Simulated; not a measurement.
# Yb2Zr: what a guessed cell relaxes into

Aim: relax a trial structure of Yb2Zr and see where it ends.

Computed with an electronic-structure code (DFT PBE, scalar-relativistic, plane waves, PAW, unless a step's input says otherwise).

## 1. Starting point

The structure is hexagonal, space group P6/mmm (No. 191). Conventional cell: a = 4.281 Å, b = 4.281 Å, c = 4.048 Å, α = 90.00°, β = 90.00°, γ = 120.00°. Around Yb (site symmetry -6m2) lie 3 Yb at 2.47 Å. Zr (site symmetry 6/mmm) has 12 Yb at 3.19 Å as nearest neighbours.

Coordinates:

```
CELL_PARAMETERS angstrom
4.28123 0.00000 0.00000
-2.14062 3.70765 0.00000
0.00000 0.00000 4.04844
ATOMIC_POSITIONS crystal
Yb 0.33333 0.66667 0.50000
Yb 0.66667 0.33333 0.50000
Zr 0.00000 0.00000 0.00000
```

A structure generator made this guess: species swapped into a database cell of ErGa2 (P6/mmm, No. 191), with Zr on the Er sites and Yb on the Ga sites. Its size is a rough estimate.

## 2. The guess as it stands, on a coarse mesh

File input.yaml:

```yaml
crystal:
  lattice:
    - [4.2812305, 0.0, 0.0]
    - [-2.14061525, 3.70765437, 0.0]
    - [0.0, 0.0, 4.04844493]
  atoms:
    - { symbol: Yb, position: [0.33333333, 0.66666667, 0.5] }
    - { symbol: Yb, position: [0.66666667, 0.33333333, 0.5] }
    - { symbol: Zr, position: [0.0, 0.0, 0.0] }
basis:
  ecutwfc: 420
kpoints:
  mp_grid: { grid: [6, 6, 4] }
hamiltonian:
  xc: pbe
scf:
  occupations: { method: gaussian, width: 0.1 }
  lower_state_search: "off"
output:
  forces: true
  stress: true
  eigenvalues: true
```

The run is started by

```
> dft run input.yaml --threads 1 --pin off --max-ram 2048MiB --backend cpu --events-out ev --progress --plain --runs-dir out
```

Output (excerpt; [...] marks lines left out):

```text
[...]
SCF converged after 8 iterations
Free energy (F): -31770.023532 eV
[...]
E sigma→0 (E₀):  -31770.015812 eV
Entropy (-TS):   -0.015441 eV (-5.147 meV/atom)
Fermi energy:    17.093529 eV
[...]
--- Forces (eV/Å), atoms counted from 1 ---
  atom   1  Yb     0.00000000    -0.00000000     0.00000000
  atom   2  Yb    -0.00000000     0.00000000     0.00000000
  atom   3  Zr     0.00000000    -0.00000000     0.00000000
[...]
--- Stress (GPa, compression-positive) ---
       27.982670      -0.000000      -0.000000
       -0.000000      27.982670      -0.000000
       -0.000000      -0.000000      -0.512676
  P = ⅓ Tr σ = 18.4842 GPa (184.842 kbar)
--- Band table (eV; the first three rows and the last of 21) ---
[...]
```

It took 1.7 s on 1 thread of Intel Xeon 6975P-C (Granite Rapids), shared host; peak memory 0.42 GiB.

The probe gives pressure 18.5 GPa, largest force 0.00 eV/Å, gap on this mesh none (metal). A cheap, loose relaxation comes first.

## 3. Coarse relaxation

input.yaml: that of step 2 with these lines changed.

```diff
@@ -22 +22,6 @@
   eigenvalues: true
+relax:
+  adjacent_minimum: "off"
+  f_tol: 0.04
+  max_steps: 70
+  cell: { stress_tol: 0.4 }
```

The run is started by

```
> dft run input.yaml --threads 1 --pin off --max-ram 2048MiB --backend cpu --events-out ev --progress --plain --runs-dir out
```

Output:

```text
Warning: RAYON_NUM_THREADS=1 ignored (pool sized by the plan → 1); use --threads N
Engine: dft, x86_64-unknown-linux-gnu
Pseudopotentials: kind: paw
Pseudopotential: Yb, paw, valence charge 24, recommended cutoff 420 eV (normal), Yb.paw
Pseudopotential: Zr, paw, valence charge 12, recommended cutoff 420 eV (normal), Zr.paw
Functional definition: PBE
  parameter kappa = 0.804
  parameter beta = 0.06672455060314922
  exchange = pbe_x(kappa = kappa, mu = beta*pi^2/3)
  correlation = pbe_c(beta = beta)
Crystal: 3 atoms, lattice volume = 64.262 Å³
Basis set: ecut = 420 eV, 1231 PW (Γ), exchange–correlation on 60×60×60 points (8 copies of the dense FFT grid, shifted against one another)
Bands: 36, of which v1, the nominal top of the filled ones, is band 30 counted from 1 (29 counted from 0)
Symmetry: 24 space group operations
Space group: P6/mmm (ITA 191), of the structure as read, at distance tolerance 4.0e-5 Å
k-points: 21 of 144
Non-local potential: Yb, projectors of the file, l = 0: 3, l = 1: 2, l = 2: 2, l = 3: 3
Non-local potential: Zr, projectors of the file, l = 0: 3, l = 1: 2, l = 2: 2, l = 3: 2
PAW form: soft (Blöchl's): semilocal exchange-correlation on the pseudo side does not see the compensation charge
PAW one-centre angular grid: Yb, 590 points (default); XC on 64 Gauss nodes
PAW one-centre angular grid: Zr, 590 points (default); XC on 64 Gauss nodes
Initial density: superposition of atomic densities (neutral atoms: chi_scale 0, normalization atom), corrected by the library's trained network
Initial wavefunctions: pseudopotential atomic-orbital guess
Functional: x = pbe(κ = 0.804, μ = 0.2195149727645171), c = pbe(β = 0.06672455060314922)
SCF iter   1: F=—  HF=-31770.041491 eV  |F-HF|=—  |Δ(HF+E_count)|=         —  Δρ=1.56e-2  dr2=1.22e-1  ethr=1.77e-3  ⟨swp⟩=5.8  Hψ=3419  notcnv=0
preconditioner: auto → Kerker (q_TF=auto, 2.697 Å⁻¹)  [metal: Δε(μ)=0.050 eV  Ē_g=10.908 eV  σ=0.100 eV  W_gap=0.27  n_scr=20 (ndim 8)  ℏωp=34.0 eV  f_vac=0.000  D(μ)=3.36/eV (n_scr^D=26)]
SCF iter   2: F=—  HF=-31770.027028 eV  |F-HF|=—  |Δ(HF+E_count)|=   1.45e-2  Δρ=6.86e-3  dr2=2.73e-2  ethr=2.03e-4  ⟨swp⟩=2.0  Hψ=1494  notcnv=0  defer=5
SCF iter   3: F=—  HF=-31770.024161 eV  |F-HF|=—  |Δ(HF+E_count)|=   2.87e-3  Δρ=2.03e-3  dr2=3.39e-3  ethr=4.56e-5  ⟨swp⟩=2.0  Hψ=1023  notcnv=0  defer=5
SCF iter   4: F=—  HF=-31770.023595 eV  |F-HF|=—  |Δ(HF+E_count)|=   5.66e-4  Δρ=3.33e-4  dr2=6.74e-5  ethr=5.64e-6  ⟨swp⟩=2.1  Hψ=1270  notcnv=0  defer=5
SCF iter   5: F=—  HF=-31770.023615 eV  |F-HF|=—  |Δ(HF+E_count)|=   2.03e-5  Δρ=1.88e-4  dr2=3.72e-5  ethr=1.12e-7  ⟨swp⟩=2.9  Hψ=1420  notcnv=0  defer=5
SCF iter   6: F=—  HF=-31770.023533 eV  |F-HF|=—  |Δ(HF+E_count)|=   8.28e-5  Δρ=3.85e-5  dr2=1.34e-6  ethr=6.19e-8  ⟨swp⟩=2.0  Hψ=1304  notcnv=0  defer=5
SCF iter   7: F=—  HF=-31770.023532 eV  |F-HF|=—  |Δ(HF+E_count)|=   3.50e-7  Δρ=1.49e-5  dr2=1.32e-7  ethr=2.24e-9  ⟨swp⟩=2.1  Hψ=1401  notcnv=0  defer=5
SCF iter   8: F=-31770.023532 eV  HF=-31770.023532 eV  |F-HF|=2.26e-9  |Δ(HF+E_count)|=   2.27e-8  Δρ=3.09e-6  dr2=5.75e-9  ethr=1.67e-10  ⟨swp⟩=9.6  Hψ=4270  notcnv=0
SCF 1 converged in 8 iterations: F = -31770.023532 eV  dr2 = 5.75e-9
relax step   1: F+E_penalty+E_count = -31770.02353222 eV  Δ(F+E_penalty+E_count) = +0.000e0 eV  max|allowed force component| = 1.542e-17 eV/Å  Δτ_max = 0.0000 Å  P = +18.484 GPa  Ω = 64.262 Å³  (8 SCF iters, dr2 threshold 1.00e-7 eV, accepted)
Crystal: 3 atoms, lattice volume = 70.320 Å³
Basis set: ecut = 420 eV, 1351 PW (Γ), exchange–correlation on 60×60×60 points (8 copies of the dense FFT grid, shifted against one another)
Initial density: handed on by an earlier stage of this run
Initial wavefunctions: those handed on with the density
iter 1 solved again at ethr=1.14e-3 eV; its pass at ethr=3.10e-3 eV (dr2=6.86e-1 eV) is discarded
SCF iter   1: F=—  HF=-31771.046699 eV  |F-HF|=—  |Δ(HF+E_count)|=         —  Δρ=3.68e-2  dr2=6.78e-1  ethr=1.14e-3  ⟨swp⟩=1.4  Hψ=5284  notcnv=0
preconditioner: auto → Kerker (q_TF=auto, 2.657 Å⁻¹)  [metal: Δε(μ)=0.086 eV  Ē_g=10.895 eV  σ=0.100 eV  W_gap=0.45  n_scr=20 (ndim 8)  ℏωp=32.5 eV  f_vac=0.000  D(μ)=4.91/eV (n_scr^D=58)]
SCF iter   2: F=—  HF=-31770.951673 eV  |F-HF|=—  |Δ(HF+E_count)|=   9.50e-2  Δρ=9.11e-3  dr2=4.49e-2  ethr=1.13e-3  ⟨swp⟩=3.0  Hψ=1376  notcnv=0
SCF iter   3: F=—  HF=-31770.945469 eV  |F-HF|=—  |Δ(HF+E_count)|=   6.20e-3  Δρ=2.03e-3  dr2=4.00e-3  ethr=7.48e-5  ⟨swp⟩=2.9  Hψ=1821  notcnv=0
SCF iter   4: F=—  HF=-31770.944266 eV  |F-HF|=—  |Δ(HF+E_count)|=   1.20e-3  Δρ=1.30e-3  dr2=1.42e-3  ethr=6.66e-6  ⟨swp⟩=2.1  Hψ=1343  notcnv=0
SCF iter   5: F=—  HF=-31770.944443 eV  |F-HF|=—  |Δ(HF+E_count)|=   1.77e-4  Δρ=1.70e-3  dr2=1.65e-3  ethr=2.36e-6  ⟨swp⟩=2.7  Hψ=1413  notcnv=0
SCF iter   6: F=—  HF=-31770.944354 eV  |F-HF|=—  |Δ(HF+E_count)|=   8.96e-5  Δρ=7.91e-4  dr2=3.39e-4  ethr=2.36e-6  ⟨swp⟩=2.0  Hψ=862  notcnv=0
SCF iter   7: F=—  HF=-31770.944289 eV  |F-HF|=—  |Δ(HF+E_count)|=   6.51e-5  Δρ=2.00e-4  dr2=2.38e-5  ethr=5.65e-7  ⟨swp⟩=2.1  Hψ=1261  notcnv=0
SCF iter   8: F=—  HF=-31770.944237 eV  |F-HF|=—  |Δ(HF+E_count)|=   5.19e-5  Δρ=4.69e-5  dr2=1.62e-6  ethr=3.96e-8  ⟨swp⟩=2.7  Hψ=1502  notcnv=0
SCF iter   9: F=—  HF=-31770.944236 eV  |F-HF|=—  |Δ(HF+E_count)|=   1.09e-7  Δρ=2.38e-5  dr2=5.13e-7  ethr=5.00e-10  ⟨swp⟩=10.6  Hψ=4869  notcnv=0
SCF iter  10: F=-31770.944236 eV  HF=-31770.944236 eV  |F-HF|=4.32e-8  |Δ(HF+E_count)|=   7.39e-8  Δρ=6.84e-6  dr2=4.89e-8  ethr=5.00e-10  ⟨swp⟩=5.8  Hψ=3501  notcnv=0
SCF 2 converged in 10 iterations: F = -31770.944236 eV  dr2 = 4.89e-8
relax step   2: F+E_penalty+E_count = -31770.94423635 eV  Δ(F+E_penalty+E_count) = -9.207e-1 eV  max|allowed force component| = 1.049e-16 eV/Å  Δτ_max = 0.0000 Å  P = +10.250 GPa  Ω = 70.320 Å³  energy of the carried Pulay correction = -1.162e-3 eV  (10 SCF iters, dr2 threshold 3.00e-7 eV, accepted)
Crystal: 3 atoms, lattice volume = 74.260 Å³
Basis set: ecut = 420 eV, 1423 PW (Γ), exchange–correlation on 60×60×60 points (8 copies of the dense FFT grid, shifted against one another)
iter 1 solved again at ethr=4.96e-4 eV; its pass at ethr=3.10e-3 eV (dr2=2.98e-1 eV) is discarded
SCF iter   1: F=—  HF=-31771.769483 eV  |F-HF|=—  |Δ(HF+E_count)|=         —  Δρ=2.45e-2  dr2=3.11e-1  ethr=4.96e-4  ⟨swp⟩=2.4  Hψ=5654  notcnv=0
preconditioner: auto → Kerker (q_TF=auto, 2.633 Å⁻¹)  [metal: Δε(μ)=0.037 eV  Ē_g=10.687 eV  σ=0.100 eV  W_gap=0.20  n_scr=20 (ndim 8)  ℏωp=31.7 eV  f_vac=0.000  D(μ)=6.40/eV (n_scr^D=70)]
SCF iter   2: F=—  HF=-31771.727979 eV  |F-HF|=—  |Δ(HF+E_count)|=   4.15e-2  Δρ=7.89e-3  dr2=3.47e-2  ethr=4.96e-4  ⟨swp⟩=3.1  Hψ=1360  notcnv=0
SCF iter   3: F=—  HF=-31771.724948 eV  |F-HF|=—  |Δ(HF+E_count)|=   3.03e-3  Δρ=1.79e-3  dr2=2.62e-3  ethr=5.79e-5  ⟨swp⟩=2.9  Hψ=1663  notcnv=0
SCF iter   4: F=—  HF=-31771.724639 eV  |F-HF|=—  |Δ(HF+E_count)|=   3.09e-4  Δρ=1.10e-3  dr2=8.51e-4  ethr=4.37e-6  ⟨swp⟩=3.0  Hψ=1466  notcnv=0
SCF iter   5: F=—  HF=-31771.724690 eV  |F-HF|=—  |Δ(HF+E_count)|=   5.14e-5  Δρ=1.25e-3  dr2=8.59e-4  ethr=1.42e-6  ⟨swp⟩=3.0  Hψ=1899  notcnv=0
SCF iter   6: F=—  HF=-31771.724665 eV  |F-HF|=—  |Δ(HF+E_count)|=   2.57e-5  Δρ=9.08e-4  dr2=4.36e-4  ethr=1.42e-6  ⟨swp⟩=1.3  Hψ=823  notcnv=0
SCF iter   7: F=—  HF=-31771.724584 eV  |F-HF|=—  |Δ(HF+E_count)|=   8.10e-5  Δρ=3.68e-4  dr2=7.23e-5  ethr=7.27e-7  ⟨swp⟩=2.0  Hψ=1130  notcnv=0
SCF iter   8: F=—  HF=-31771.724549 eV  |F-HF|=—  |Δ(HF+E_count)|=   3.42e-5  Δρ=7.50e-5  dr2=5.44e-6  ethr=1.20e-7  ⟨swp⟩=3.0  Hψ=1599  notcnv=0
SCF iter   9: F=—  HF=-31771.724549 eV  |F-HF|=—  |Δ(HF+E_count)|=   7.33e-7  Δρ=6.53e-5  dr2=2.40e-6  ethr=9.07e-9  ⟨swp⟩=2.6  Hψ=1350  notcnv=0
SCF iter  10: F=-31771.724548 eV  HF=-31771.724548 eV  |F-HF|=3.19e-8  |Δ(HF+E_count)|=   3.20e-7  Δρ=6.97e-6  dr2=5.01e-8  ethr=5.00e-10  ⟨swp⟩=8.8  Hψ=5408  notcnv=0
SCF 3 converged in 10 iterations: F = -31771.724548 eV  dr2 = 5.01e-8
relax step   3: F+E_penalty+E_count = -31771.72454832 eV  Δ(F+E_penalty+E_count) = -7.803e-1 eV  max|allowed force component| = 1.388e-16 eV/Å  Δτ_max = 0.0000 Å  P = +6.229 GPa  Ω = 74.260 Å³  energy of the carried Pulay correction = -1.889e-3 eV  (10 SCF iters, dr2 threshold 3.00e-7 eV, accepted)
[... from here on, the SCF cycles and remarks between the steps are left out ...]
relax step   4: F+E_penalty+E_count = -31772.37108907 eV  Δ(F+E_penalty+E_count) = -6.465e-1 eV  max|allowed force component| = 8.018e-17 eV/Å  Δτ_max = 0.0000 Å  P = +3.921 GPa  Ω = 76.465 Å³  energy of the carried Pulay correction = -2.304e-3 eV  (9 SCF iters, dr2 threshold 3.00e-7 eV, accepted)
relax step   5: F+E_penalty+E_count = -31772.77374364 eV  Δ(F+E_penalty+E_count) = -4.027e-1 eV  max|allowed force component| = 3.161e-17 eV/Å  Δτ_max = 0.0000 Å  P = +2.421 GPa  Ω = 77.438 Å³  energy of the carried Pulay correction = -2.506e-3 eV  (8 SCF iters, dr2 threshold 3.00e-7 eV, accepted)
relax step   6: F+E_penalty+E_count = -31772.93157574 eV  Δ(F+E_penalty+E_count) = -1.578e-1 eV  max|allowed force component| = 9.252e-18 eV/Å  Δτ_max = 0.0000 Å  P = +0.860 GPa  Ω = 78.082 Å³  energy of the carried Pulay correction = -2.654e-3 eV  (8 SCF iters, dr2 threshold 3.00e-7 eV, accepted)
relax step   7: F+E_penalty+E_count = -31772.93383047 eV  Δ(F+E_penalty+E_count) = -2.255e-3 eV  max|allowed force component| = 4.626e-18 eV/Å  Δτ_max = 0.0000 Å  P = +0.277 GPa  Ω = 78.746 Å³  energy of the carried Pulay correction = -2.761e-3 eV  (7 SCF iters, dr2 threshold 3.00e-7 eV, accepted)
relax step   8: F+E_penalty+E_count = -31773.04933575 eV  Δ(F+E_penalty+E_count) = -1.155e-1 eV  max|allowed force component| = 4.626e-18 eV/Å  Δτ_max = 0.0000 Å  P = +2.613 GPa  Ω = 78.746 Å³  stress off target by 3.70e0 GPa  SCF on the basis re-selected at this cell (its energy is not comparable with the rows above)  (8 SCF iters)
relax step   9: F+E_penalty+E_count = -31773.10115450 eV  Δ(F+E_penalty+E_count) = -5.182e-2 eV  max|allowed force component| = 2.313e-18 eV/Å  Δτ_max = 0.0000 Å  P = +0.945 GPa  Ω = 81.724 Å³  energy of the carried Pulay correction = -5.043e-4 eV  (9 SCF iters, dr2 threshold 3.00e-7 eV, accepted)
relax step  10: F+E_penalty+E_count = -31773.11045756 eV  Δ(F+E_penalty+E_count) = -9.303e-3 eV  max|allowed force component| = 1.156e-18 eV/Å  Δτ_max = 0.0000 Å  P = +0.084 GPa  Ω = 83.474 Å³  energy of the carried Pulay correction = -8.000e-4 eV  (8 SCF iters, dr2 threshold 3.00e-7 eV, accepted)
Basis set: ecut = 420 eV, 1661 PW (Γ), exchange–correlation on 80×80×48 points (8 copies of the dense FFT grid, shifted against one another)
iter 1 solved again at ethr=1.62e-8 eV; its pass at ethr=3.10e-3 eV (dr2=9.70e-6 eV) is discarded
SCF iter   1: F=—  HF=-31773.111285 eV  |F-HF|=—  |Δ(HF+E_count)|=         —  Δρ=7.05e-5  dr2=5.79e-7  ethr=1.62e-8  ⟨swp⟩=5.5  Hψ=6103  notcnv=0
preconditioner: auto → Kerker (q_TF=auto, 2.582 Å⁻¹)  [metal: Δε(μ)=0.059 eV  Ē_g=10.292 eV  σ=0.100 eV  W_gap=0.30  n_scr=26 (ndim 8)  ℏωp=29.9 eV  f_vac=0.000  D(μ)=6.95/eV (n_scr^D=70)]
SCF iter   2: F=—  HF=-31773.111289 eV  |F-HF|=—  |Δ(HF+E_count)|=   4.06e-6  Δρ=4.76e-5  dr2=9.45e-7  ethr=9.65e-10  ⟨swp⟩=2.1  Hψ=1355  notcnv=0
SCF iter   3: F=—  HF=-31773.111289 eV  |F-HF|=—  |Δ(HF+E_count)|=   4.54e-8  Δρ=1.22e-5  dr2=1.46e-7  ethr=9.65e-10  ⟨swp⟩=2.0  Hψ=1331  notcnv=0
SCF iter   4: F=—  HF=-31773.111289 eV  |F-HF|=—  |Δ(HF+E_count)|=   6.69e-8  Δρ=3.53e-6  dr2=9.15e-9  ethr=2.43e-10  ⟨swp⟩=2.0  Hψ=1377  notcnv=0
iter 5 did not close the SCF: its close was put off for the readings that it lacked (scf_convergence_deferred on its scf_iter line)
SCF iter   5: F=-31773.111289 eV  HF=-31773.111289 eV  |F-HF|=1.24e-10  |Δ(HF+E_count)|=   3.17e-9  Δρ=1.23e-6  dr2=4.21e-10  ethr=1.52e-11  ⟨swp⟩=2.0  Hψ=1336  notcnv=0
SCF iter   6: F=-31773.111289 eV  HF=-31773.111289 eV  |F-HF|=2.18e-11  |Δ(HF+E_count)|=  1.02e-10  Δρ=1.66e-7  dr2=2.63e-11  ethr=1.00e-12  ⟨swp⟩=4.4  Hψ=3703  notcnv=0
SCF 11 converged in 6 iterations: F = -31773.111289 eV  dr2 = 2.63e-11
relax step  11: F+E_penalty+E_count = -31773.11128943 eV  Δ(F+E_penalty+E_count) = -8.319e-4 eV  max|allowed force component| = 1.156e-18 eV/Å  Δτ_max = 0.0000 Å  P = +0.086 GPa  Ω = 83.474 Å³  stress off target by 1.50e-1 GPa  SCF on the basis re-selected at this cell (its energy is not comparable with the rows above)  (6 SCF iters)
basis re-selected at this cell: Δ(F+E_penalty+E_count) = -8.319e-4 eV, ΔP = +0.002 GPa vs the last step (what re-selecting the basis moved, of the pressure what is left beyond the Pulay correction that the steps carried, after the strain that the cell walked since its last selection, with what the two solves' SCF thresholds leave and, on support functions, any second-order correction that the steps lacked; it is no measure of the basis error at this ecutwfc). The dense FFT grid was sized anew with the basis: this SCF ran on 40×40×24 points, the steps before it on 36×36×24, so part of this shift can come from that change (see relax.cell in the input reference). This SCF's stress stands 1.50e-1 GPa from its target on what of the cell is left free (relax.cell.stress_tol is 4.00e-1 GPa) and its largest allowed force component is 1.16e-18 eV/Å (relax.f_tol is 4.00e-2 eV/Å): within both
SCF converged after 6 iterations
Free energy (F): -31773.111289 eV
Harris-Foulkes:  -31773.111289 eV  (|F-HF|=2.18e-11)
Internal energy: -31773.076541 eV  (E = F + TS)
E sigma→0 (E₀):  -31773.093915 eV
Entropy (-TS):   -0.034748 eV (-11.583 meV/atom)
Fermi energy:    13.080062 eV
--- Per-component energies (eV) ---
  E_band       = 6.374146
  E_kinetic    = 1050.818210
  E_local      = -12903.326803  (includes V_loc(G=0)·N_el)
  E_nonlocal   = 1161.095053
  E_hartree    = 5565.080475
  E_xc         = -491.791001
  E_vxc        = -602.252810  (∫ρ·V_xc dr)
  E_paw        = -17651.097409  (= ΣΔE_a)
  E_vpaw       = 169.879597  (= ΣTr[D̂ρ^β])
  E_aug_tail   = 0.000029  (compensation charges beyond the density's cutoff)
  E_ewald      = -8503.855096
  E_smearing   = -0.034748  (= −TS)
  E_closure    = -0.000000  (closes the sum)
  Σ components = -31773.111289   (vs F -31773.111289, Δ=0.00e0)
--- Forces (eV/Å), atoms counted from 1 ---
  atom   1  Yb    -0.00000000    -0.00000000     0.00000000
  atom   2  Yb    -0.00000000     0.00000000    -0.00000000
  atom   3  Zr     0.00000000     0.00000000     0.00000000
  max |Σ_I F_I| component: 1.73e-18 eV/Å
--- Stress (GPa, compression-positive) ---
        0.150188      -0.000000       0.000000
       -0.000000       0.150188      -0.000000
        0.000000      -0.000000      -0.041672
  P = ⅓ Tr σ = 0.0862 GPa (0.862 kbar)
--- Band table (eV; the first three rows and the last of 21) ---
  k-point 0: bands = ["-38.3962", "-38.3236", "-35.9429", "-13.9732", "-13.9732", "-13.7060", "-10.9862", "-10.9862", "-10.4474", "-10.4376", "-10.4376", "-10.3301", "7.7093", "11.6622", "12.4067", "12.4067", "12.4392", "12.4626", "12.5650", "12.5650", "12.5880", "12.5938", "12.5938", "12.5996", "12.5996", "12.6104", "12.6393", "12.6815", "13.0138", "13.0138", "13.4732", "13.4732", "13.9308", "15.0481", "15.6195", "15.6195"]
  k-point 1: bands = ["-38.3813", "-38.3094", "-35.9252", "-13.9471", "-13.9471", "-13.9147", "-10.9473", "-10.9473", "-10.7539", "-10.6057", "-10.4145", "-10.4145", "8.9224", "12.2459", "12.2459", "12.3945", "12.4470", "12.5095", "12.5225", "12.5225", "12.5615", "12.5615", "12.5734", "12.5734", "12.5858", "12.6203", "12.6400", "12.7374", "12.7374", "12.7736", "12.7736", "12.8637", "15.8119", "15.8119", "16.1439", "16.1919"]
  k-point 2: bands = ["-38.3663", "-38.2953", "-35.9074", "-14.1162", "-13.9208", "-13.9208", "-11.0431", "-10.9079", "-10.9079", "-10.8682", "-10.3912", "-10.3912", "11.2718", "11.8906", "11.9084", "11.9084", "11.9765", "11.9765", "12.4354", "12.4547", "12.5234", "12.5234", "12.5521", "12.5926", "12.6032", "12.6032", "12.6163", "12.6163", "12.6226", "12.6406", "12.7086", "12.7086", "15.6140", "15.6140", "16.8659", "16.8659"]
  k-point 20: bands = ["-38.3309", "-38.3309", "-35.9073", "-14.1220", "-13.9251", "-13.9251", "-10.9678", "-10.9509", "-10.9509", "-10.6547", "-10.6547", "-10.3157", "11.3483", "11.7644", "11.7644", "12.4189", "12.4189", "12.4670", "12.5136", "12.5136", "12.5404", "12.5404", "12.5461", "12.5461", "12.5710", "12.6264", "12.6755", "12.7240", "12.7240", "13.1842", "13.1842", "13.4927", "14.2412", "14.2412", "15.2698", "15.2698"]
--- Relaxed structure (9 steps of the walk, 9 accepted, 2 SCFs on fresh bases) ---
  F+E_penalty+E_count = -31773.11128943 eV   max|allowed force component| = 1.156e-18 eV/Å   (the final SCF, on the basis selected at the relaxed cell)
  cell:  # Å, volume = 83.4743 Å³
    - [5.432031988142551, 3.29364698381686e-33, -1.7154411374046155e-35]
    - [-2.7160159940712756, 4.70427769590114, 5.731111350889449e-34]
    - [2.433249848754945e-34, 6.164232950179194e-34, 3.2666098058544972]
  atoms:
    - { symbol: Yb, position: [0.3333333333333333, 0.6666666666666666, 0.5] }
    - { symbol: Yb, position: [0.6666666666666666, 0.3333333333333333, 0.5] }
    - { symbol: Zr, position: [-4.701974114661026e-35, -1.3996210863970371e-34, -4.118046071574423e-84] }
```

Wall time 26 s (1 thread of Intel Xeon 6975P-C (Granite Rapids), shared host); peak memory 0.46 GiB.

Relaxation path:

```csv
step,E - E(step 1) (eV/cell),largest force component (eV/Å),pressure (GPa),volume (Å³)
1,0.0000,0.0000,18.48,64.26
2,-0.9207,0.0000,10.25,70.32
3,-1.7010,0.0000,6.23,74.26
4,-2.3476,0.0000,3.92,76.46
5,-2.7502,0.0000,2.42,77.44
6,-2.9080,0.0000,0.86,78.08
7,-2.9103,0.0000,0.28,78.75
8,-3.0258,0.0000,2.61,78.75
9,-3.0776,0.0000,0.94,81.72
10,-3.0869,0.0000,0.08,83.47
11,-3.0878,0.0000,0.09,83.47
```

Step 1 is the start. Steps 8, 11 each repeat the geometry before them on a plane-wave basis chosen anew, so the energy can jump there without any move.

|  | before | after | change |
| --- | --- | --- | --- |
| a (Å) | 4.281 | 5.432 | +26.9 % |
| b (Å) | 4.281 | 5.432 | +26.9 % |
| c (Å) | 4.048 | 3.267 | -19.3 % |
| volume (Å³/atom) | 21.42 | 27.82 | +29.9 % |
| shortest distance (Å) | 2.472 | 3.136 | +26.9 % |
| space group (0.01 Å) | P6/mmm | P6/mmm | same |

The run keeps the 24 symmetry operations of the start, so it could not have lowered the symmetry.

[end of part 1 of 2]
